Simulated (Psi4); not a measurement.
# CsI (SMILES [I][Cs]) at PBE0/def2-SVP (core potential, sweep point 1)

Aim: the vertical electron affinity of CsI at PBE0/def2-SVP (core potential, sweep point 1), from 2 runs. 

Program for the calculation: Psi4 1.11.

### Step 1. Starting point

CsI: 2 atoms, total charge 0, spin state singlet. SMILES: `[I][Cs]`. The bond length is the measured one.

Bond lengths: I1–Cs2 3.315 Å.

### Step 2. The energy at PBE0/def2-SVP (core potential, sweep point 1)

File job.in:

```
memory 1.6 GB

molecule mol {
  0 1
  I      0.000000     0.000000     0.000000
  Cs     0.000000     0.000000     3.315192
  units angstrom
  symmetry c1
}

set {
  basis def2-SVP
  puream true
  scf_type pk
  dft_radial_points 99
  dft_spherical_points 590
}

e, wfn = energy('pbe0', return_wfn=True)
```

Run with:

```sh
$ psi4 job.in job.out -n 1
```

job.out:

```text
Psi4 1.11 release

   => Loading Basis Set <=

    Name: DEF2-SVP
    Role: ORBITAL
    Keyword: BASIS

    !!!  WARNING: ECP capability is in beta. Please check occupations closely.  !!!

         ---------------------------------------------------------
                                   SCF
                              RKS Reference
                        1 Threads,   1525 MiB Core
         ---------------------------------------------------------

  ==> Geometry <==

    Molecular point group: c1
    Full point group: C_inf_v

    Geometry (in Angstrom), charge = 0, multiplicity = 1:

       Center              X                  Y                   Z               Mass
    ------------   -----------------  -----------------  -----------------  -----------------
         I            0.000000000000     0.000000000000    -1.695882453409   126.904471900000
         CS           0.000000000000     0.000000000000     1.619309546591   132.905451961000

  Running in c1 symmetry.

  Rotational constants: A = ************  B =      0.02363  C =      0.02363 [cm^-1]
  Rotational constants: A = ************  B =    708.33033  C =    708.33033 [MHz]
  Nuclear repulsion =   35.914925108636247

  Charge       = 0
  Multiplicity = 1
  Electrons    = 34
  Nalpha       = 17
  Nbeta        = 17

  ==> Algorithm <==

  SCF Algorithm Type is PK.
  DIIS enabled.
  MOM disabled.
  Fractional occupation disabled.
  Guess Type is SAD.
  Energy threshold   = 1.00e-06
  Density threshold  = 1.00e-06
  Integral threshold = 1.00e-12

  ==> Primary Basis <==

  Basis Set: DEF2-SVP
    Blend: DEF2-SVP
    Number of shells: 20
    Number of basis functions: 50
    Number of Cartesian functions: 54
    Spherical Harmonics?: true
    Max angular momentum: 2

  Core potential: DEF2-SVP
    Number of shells: 8
    Number of ECP primitives: 39
    Number of ECP core electrons: 74
    Max angular momentum: 3

  ==> DFT Potential <==

   => LibXC <=

    Version 7.1.2

   => Composite Functional: PBE0 <=

    PBE0 Hyb-GGA Exchange-Correlation Functional

    Deriv               =              1
    GGA                 =           TRUE
    Meta                =          FALSE

    Exchange Hybrid     =           TRUE
    MP2 Hybrid          =          FALSE

   => Exchange Functionals <=

    0.7500   Perdew, Burke & Ernzerhof

   => Exact (HF) Exchange <=

    0.2500               HF

   => Correlation Functionals <=

    1.0000   Perdew, Burke & Ernzerhof

   => LibXC Density Thresholds  <==

    XC_HYB_GGA_XC_PBEH:  1.00E-15

   => Molecular Quadrature <=

    Radial Scheme          =       TREUTLER
    Pruning Scheme         =           NONE
    Nuclear Scheme         =       TREUTLER

    Blocking Scheme        =         OCTREE
    BS radius alpha        =              1
    Pruning alpha          =              1
    Radial Points          =             99
    Spherical Points       =            590
    Total Points           =         110935
    Total Blocks           =           1065
    Max Points             =            256
    Max Functions          =             50
    Weights Tolerance      =       1.00E-15

  ==> Integral Setup <==

  Using in-core PK algorithm.
   Calculation information:
      Number of atoms:                   2
      Number of AO shells:              20
      Number of primitives:             38
      Number of atomic orbitals:        54
      Number of basis functions:        50

      Integral cutoff                 1.00e-12
      Number of threads:                 1

  Performing in-core PK
  Using 1626900 doubles for integral storage.
  We computed 21512 shell quartets total.
  Whereas there are 22155 unique shell quartets.

  ==> DiskJK: Disk-Based J/K Matrices <==

    J tasked:                  Yes
    K tasked:                  Yes
    wK tasked:                  No
    Memory [MiB]:             1017
    Schwarz Cutoff:          1E-12

  Cached 100.0% of DFT collocation blocks in 0.124 [GiB].

  Minimum eigenvalue in the overlap matrix is 2.8125609937E-02.
  Reciprocal condition number of the overlap matrix is 8.1170407908E-03.
    Using symmetric orthogonalization.

  ==> Pre-Iterations <==

  SCF Guess: Superposition of Atomic Densities via on-the-fly atomic UHF (no occupation information).

   -------------------------
    Irrep   Nso     Nmo
   -------------------------
     A         50      50
   -------------------------
    Total      50      50
   -------------------------

  ==> Iterations <==

                        Total Energy        Delta E     RMS |[F,P]|

   @RKS iter SAD:  -314.56062950387070   -3.14561e+02   0.00000e+00
   @RKS iter   1:  -317.72273270884864   -3.16210e+00   1.13996e-02 DIIS/ADIIS
   @RKS iter   2:  -317.13111703342992    5.91616e-01   1.85496e-02 DIIS/ADIIS
   @RKS iter   3:  -317.94482912957545   -8.13712e-01   1.75657e-03 DIIS/ADIIS
   @RKS iter   4:  -317.95221615310209   -7.38702e-03   6.46188e-04 DIIS/ADIIS
   @RKS iter   5:  -317.95298305221121   -7.66899e-04   2.06593e-04 DIIS/ADIIS
   @RKS iter   6:  -317.95306400504177   -8.09528e-05   1.91540e-05 DIIS
   @RKS iter   7:  -317.95306498135182   -9.76310e-07   2.21552e-06 DIIS
   @RKS iter   8:  -317.95306499280974   -1.14579e-08   1.56987e-07 DIIS
  Energy and wave function converged.

  ==> Post-Iterations <==

   Electrons on quadrature grid:
      Ntotal   =   33.9999994090 ; deviation = -5.910e-07

    Orbital Energies [Eh]
    ---------------------

    Doubly Occupied:

       1A     -6.786731     2A     -4.794998     3A     -4.793952
       4A     -4.793952     5A     -1.822516     6A     -1.822049
       7A     -1.822049     8A     -1.821028     9A     -1.821027
      10A     -1.093862    11A     -0.601574    12A     -0.565735
      13A     -0.565735    14A     -0.550028    15A     -0.200378
      16A     -0.193310    17A     -0.193310

    Virtual:

      18A     -0.048788    19A     -0.005510    20A     -0.005510
      21A      0.000100    22A      0.022645    23A      0.022645
      24A      0.027901    25A      0.043989    26A      0.043989
      27A      0.062662    28A      0.145077    29A      0.145077
      30A      0.147081    31A      0.147081    32A      0.152766
      33A      0.257815    34A      0.257815    35A      0.318022
      36A      0.447527    37A      0.489509    38A      0.519068
      39A      0.521830    40A      0.521830    41A      0.530747
      42A      0.530748    43A      0.566558    44A      0.566558
      45A      0.800490    46A     18.769162    47A     18.769162
      48A     18.837784    49A     19.854651    50A     56.115230

    Final Occupation by Irrep:
              A
    DOCC [    17 ]
    NA   [    17 ]
    NB   [    17 ]

  @RKS Final Energy:  -317.95306499280974

   => Energetics <=

    Nuclear Repulsion Energy =             35.9149251086362469
    One-Electron Energy =                -625.6601872200369598
    Two-Electron Energy =                 291.2617131896181490
    DFT Exchange-Correlation Energy =     -19.4695160710271686
    Empirical Dispersion Energy =           0.0000000000000000
    VV10 Nonlocal Energy =                  0.0000000000000000
    Total Energy =                       -317.9530649928097432

Computation Completed

Properties will be evaluated at   0.000000,   0.000000,   0.000000 [a0]

Properties computed using the SCF density matrix

 Multipole Moments:

 ------------------------------------------------------------------------------------
     Multipole            Electronic (a.u.)      Nuclear  (a.u.)        Total (a.u.)
 ------------------------------------------------------------------------------------

 L = 1.  Multiply by 2.5417464519 to convert [e a0] to [Debye]
 Dipole X            :         -0.0000006            0.0000000           -0.0000006
 Dipole Y            :          0.0000010            0.0000000            0.0000010
 Dipole Z            :         57.0995386          -52.5783704            4.5211681
 Magnitude           :                                                    4.5211681

 ------------------------------------------------------------------------------------

	total time  =          3 seconds =       0.05 minutes

    Psi4 run time: 0:00:03.56
```

Wall time 5.1 s (1 thread of AMD EPYC 7R43 (Zen 3), shared host); peak memory 0.34 GiB.

### Step 3. The doublet anion

File job.inp:

```
memory 1600 MB

molecule geom {
  -1 2
  I      0.000000     0.000000     0.000000
  Cs     0.000000     0.000000     3.315192
  units angstrom
  symmetry c1
}

set basis def2-SVP
set reference uks
set puream true
set scf_type pk
set dft_radial_points 99
set dft_spherical_points 590
set maxiter 150

energy('pbe0')
```

Run with:

```sh
$ psi4 -n 1 job.inp job.out
```

job.out:

```text
Psi4 1.11 release

   => Loading Basis Set <=

    Name: DEF2-SVP
    Role: ORBITAL
    Keyword: BASIS

    !!!  WARNING: ECP capability is in beta. Please check occupations closely.  !!!

         ---------------------------------------------------------
                                   SCF
                              UKS Reference
                        1 Threads,   1525 MiB Core
         ---------------------------------------------------------

  ==> Geometry <==

    Molecular point group: c1
    Full point group: C_inf_v

    Geometry (in Angstrom), charge = -1, multiplicity = 2:

       Center              X                  Y                   Z               Mass
    ------------   -----------------  -----------------  -----------------  -----------------
         I            0.000000000000     0.000000000000    -1.695882453409   126.904471900000
         CS           0.000000000000     0.000000000000     1.619309546591   132.905451961000

  Running in c1 symmetry.

  Rotational constants: A = ************  B =      0.02363  C =      0.02363 [cm^-1]
  Rotational constants: A = ************  B =    708.33033  C =    708.33033 [MHz]
  Nuclear repulsion =   35.914925108636247

  Charge       = -1
  Multiplicity = 2
  Electrons    = 35
  Nalpha       = 18
  Nbeta        = 17

  ==> Algorithm <==

  SCF Algorithm Type is PK.
  DIIS enabled.
  MOM disabled.
  Fractional occupation disabled.
  Guess Type is SAD.
  Energy threshold   = 1.00e-06
  Density threshold  = 1.00e-06
  Integral threshold = 1.00e-12

  ==> Primary Basis <==

  Basis Set: DEF2-SVP
    Blend: DEF2-SVP
    Number of shells: 20
    Number of basis functions: 50
    Number of Cartesian functions: 54
    Spherical Harmonics?: true
    Max angular momentum: 2

  Core potential: DEF2-SVP
    Number of shells: 8
    Number of ECP primitives: 39
    Number of ECP core electrons: 74
    Max angular momentum: 3

  ==> DFT Potential <==

   => LibXC <=

    Version 7.1.2

   => Composite Functional: PBE0 <=

    PBE0 Hyb-GGA Exchange-Correlation Functional

    Deriv               =              1
    GGA                 =           TRUE
    Meta                =          FALSE

    Exchange Hybrid     =           TRUE
    MP2 Hybrid          =          FALSE

   => Exchange Functionals <=

    0.7500   Perdew, Burke & Ernzerhof

   => Exact (HF) Exchange <=

    0.2500               HF

   => Correlation Functionals <=

    1.0000   Perdew, Burke & Ernzerhof

   => LibXC Density Thresholds  <==

    XC_HYB_GGA_XC_PBEH:  1.00E-15

   => Molecular Quadrature <=

    Radial Scheme          =       TREUTLER
    Pruning Scheme         =           NONE
    Nuclear Scheme         =       TREUTLER

    Blocking Scheme        =         OCTREE
    BS radius alpha        =              1
    Pruning alpha          =              1
    Radial Points          =             99
    Spherical Points       =            590
    Total Points           =         110935
    Total Blocks           =           1065
    Max Points             =            256
    Max Functions          =             50
    Weights Tolerance      =       1.00E-15

  ==> Integral Setup <==

  Using in-core PK algorithm.
   Calculation information:
      Number of atoms:                   2
      Number of AO shells:              20
      Number of primitives:             38
      Number of atomic orbitals:        54
      Number of basis functions:        50

      Integral cutoff                 1.00e-12
      Number of threads:                 1

  Performing in-core PK
  Using 1626900 doubles for integral storage.
  We computed 21512 shell quartets total.
  Whereas there are 22155 unique shell quartets.

  ==> DiskJK: Disk-Based J/K Matrices <==

    J tasked:                  Yes
    K tasked:                  Yes
    wK tasked:                  No
    Memory [MiB]:             1017
    Schwarz Cutoff:          1E-12

  Cached 100.0% of DFT collocation blocks in 0.124 [GiB].

  Minimum eigenvalue in the overlap matrix is 2.8125609937E-02.
  Reciprocal condition number of the overlap matrix is 8.1170407908E-03.
    Using symmetric orthogonalization.

  ==> Pre-Iterations <==

  SCF Guess: Superposition of Atomic Densities via on-the-fly atomic UHF (no occupation information).

   -------------------------
    Irrep   Nso     Nmo
   -------------------------
     A         50      50
   -------------------------
    Total      50      50
   -------------------------

  ==> Iterations <==

                        Total Energy        Delta E     RMS |[F,P]|

   @UKS iter SAD:  -314.56062950387070   -3.14561e+02   0.00000e+00
   @UKS iter   1:  -317.67723505001464   -3.11661e+00   1.20718e-02 DIIS/ADIIS
   @UKS iter   2:  -314.87192341719805    2.80531e+00   2.93212e-02 DIIS/ADIIS
   @UKS iter   3:  -317.95068812607065   -3.07876e+00   2.94589e-03 DIIS/ADIIS
   @UKS iter   4:  -317.96908505874575   -1.83969e-02   1.17549e-03 DIIS/ADIIS
   @UKS iter   5:  -317.97348571666294   -4.40066e-03   3.67584e-04 DIIS/ADIIS
   @UKS iter   6:  -317.97396449091650   -4.78774e-04   1.05260e-04 DIIS/ADIIS
   @UKS iter   7:  -317.97408634736900   -1.21856e-04   2.56432e-05 DIIS
   @UKS iter   8:  -317.97409298666275   -6.63929e-06   3.84395e-06 DIIS
   @UKS iter   9:  -317.97409337756739   -3.90905e-07   1.47652e-06 DIIS
   @UKS iter  10:  -317.97409341226808   -3.47007e-08   2.66153e-07 DIIS
  Energy and wave function converged.

  ==> Post-Iterations <==

   Electrons on quadrature grid:
      Nalpha   =   17.9999997119 ; deviation = -2.881e-07
      Nbeta    =   16.9999997098 ; deviation = -2.902e-07
      Ntotal   =   34.9999994217 ; deviation = -5.783e-07

   @Spin Contamination Metric:   6.380353168E-05
   @S^2 Expected:                7.500000000E-01
   @S^2 Observed:                7.500638035E-01
   @S   Expected:                5.000000000E-01
   @S   Observed:                5.000000000E-01

    Orbital Energies [Eh]
    ---------------------

    Alpha Occupied:

       1A     -6.685460     2A     -4.693300     3A     -4.692886
       4A     -4.692886     5A     -1.720869     6A     -1.720579
       7A     -1.720579     8A     -1.720102     9A     -1.720102
      10A     -0.954309    11A     -0.496514    12A     -0.426815
      13A     -0.426815    14A     -0.416364    15A     -0.098638
      16A     -0.094216    17A     -0.094216    18A      0.013529

    Alpha Virtual:

      19A      0.071266    20A      0.071266    21A      0.088614
      22A      0.110387    23A      0.122074    24A      0.122075
      25A      0.146236    26A      0.146236    27A      0.154655
      28A      0.260302    29A      0.260302    30A      0.261006
      31A      0.261006    32A      0.272592    33A      0.377658
      34A      0.377658    35A      0.432928    36A      0.562204
      37A      0.589328    38A      0.617910    39A      0.617910
      40A      0.622680    41A      0.629786    42A      0.629787
      43A      0.667562    44A      0.667562    45A      0.908801
      46A     18.869905    47A     18.869905    48A     18.938869
      49A     19.994708    50A     56.216405

    Beta Occupied:

       1A     -6.685413     2A     -4.693203     3A     -4.692869
       4A     -4.692869     5A     -1.720782     6A     -1.720511
       7A     -1.720511     8A     -1.720088     9A     -1.720088
      10A     -0.953143    11A     -0.496125    12A     -0.425469
      13A     -0.425469    14A     -0.415021    15A     -0.097712
      16A     -0.094099    17A     -0.094099

    Beta Virtual:

      18A      0.062331    19A      0.093718    20A      0.093718
      21A      0.105482    22A      0.126670    23A      0.131730
      24A      0.131731    25A      0.152359    26A      0.152359
      27A      0.163776    28A      0.267135    29A      0.267135
      30A      0.268333    31A      0.268333    32A      0.280531
      33A      0.384063    34A      0.384063    35A      0.436759
      36A      0.565141    37A      0.591300    38A      0.618586
      39A      0.618586    40A      0.625194    41A      0.629844
      42A      0.629845    43A      0.668155    44A      0.668155
      45A      0.909782    46A     18.869962    47A     18.869962
      48A     18.939035    49A     19.995669    50A     56.216455

    Final Occupation by Irrep:
              A
    DOCC [    17 ]
    SOCC [     1 ]
    NA   [    18 ]
    NB   [    17 ]

  @UKS Final Energy:  -317.97409341226808

   => Energetics <=

    Nuclear Repulsion Energy =             35.9149251086362469
    One-Electron Energy =                -629.4100124209777505
    Two-Electron Energy =                 295.0591523828858271
    DFT Exchange-Correlation Energy =     -19.5381584828123636
    Empirical Dispersion Energy =           0.0000000000000000
    VV10 Nonlocal Energy =                  0.0000000000000000
    Total Energy =                       -317.9740934122680756

  UHF NO Occupations:
  HONO-2 :   16  A 1.9999928
  HONO-1 :   17  A 1.9999881
  HONO-0 :   18  A 1.0000000
  LUNO+0 :   19  A 0.0000119
  LUNO+1 :   20  A 0.0000072
  LUNO+2 :   21  A 0.0000072
  LUNO+3 :   22  A 0.0000022

Computation Completed

Properties will be evaluated at   0.000000,   0.000000,   0.000000 [a0]

Properties computed using the SCF density matrix

 Multipole Moments:

 ------------------------------------------------------------------------------------
     Multipole            Electronic (a.u.)      Nuclear  (a.u.)        Total (a.u.)
 ------------------------------------------------------------------------------------

 L = 1.  Multiply by 2.5417464519 to convert [e a0] to [Debye]
 Dipole X            :         -0.0000063            0.0000000           -0.0000063
 Dipole Y            :          0.0000107            0.0000000            0.0000107
 Dipole Z            :         50.9534904          -52.5783704           -1.6248800
 Magnitude           :                                                    1.6248800

 ------------------------------------------------------------------------------------

	total time  =          5 seconds =       0.08 minutes

    Psi4 run time: 0:00:05.08
```

Wall time 6.6 s (1 thread of AMD EPYC 7R43 (Zen 3), shared host); peak memory 0.34 GiB.

### Step 4. Outcome

Level: PBE0/def2-SVP (core potential, sweep point 1).

```
                                         quantity          value
                        singlet CsI: total energy  -317.95306 Eh
                       singlet CsI: dipole moment        11.49 D
                         singlet CsI: HOMO energy       -5.26 eV
                         singlet CsI: LUMO energy       -1.33 eV
                       singlet CsI: HOMO–LUMO gap        3.93 eV
                      doublet anion: total energy  -317.97409 Eh
doublet anion: HOMO energy (highest over α and β)        0.37 eV
 doublet anion: LUMO energy (lowest over α and β)        1.70 eV
                              doublet anion: ⟨S²⟩          0.750
vertical electron affinity (to the doublet anion)       0.572 eV
```

At fixed nuclei the extra electron is bound by 0.57 eV (55.2 kJ/mol). The basis has no diffuse functions, so the error can be as large as this value. The HOMO (doublet anion) lies at positive energy, 0.37 eV; only total energies tell whether the electron is bound.
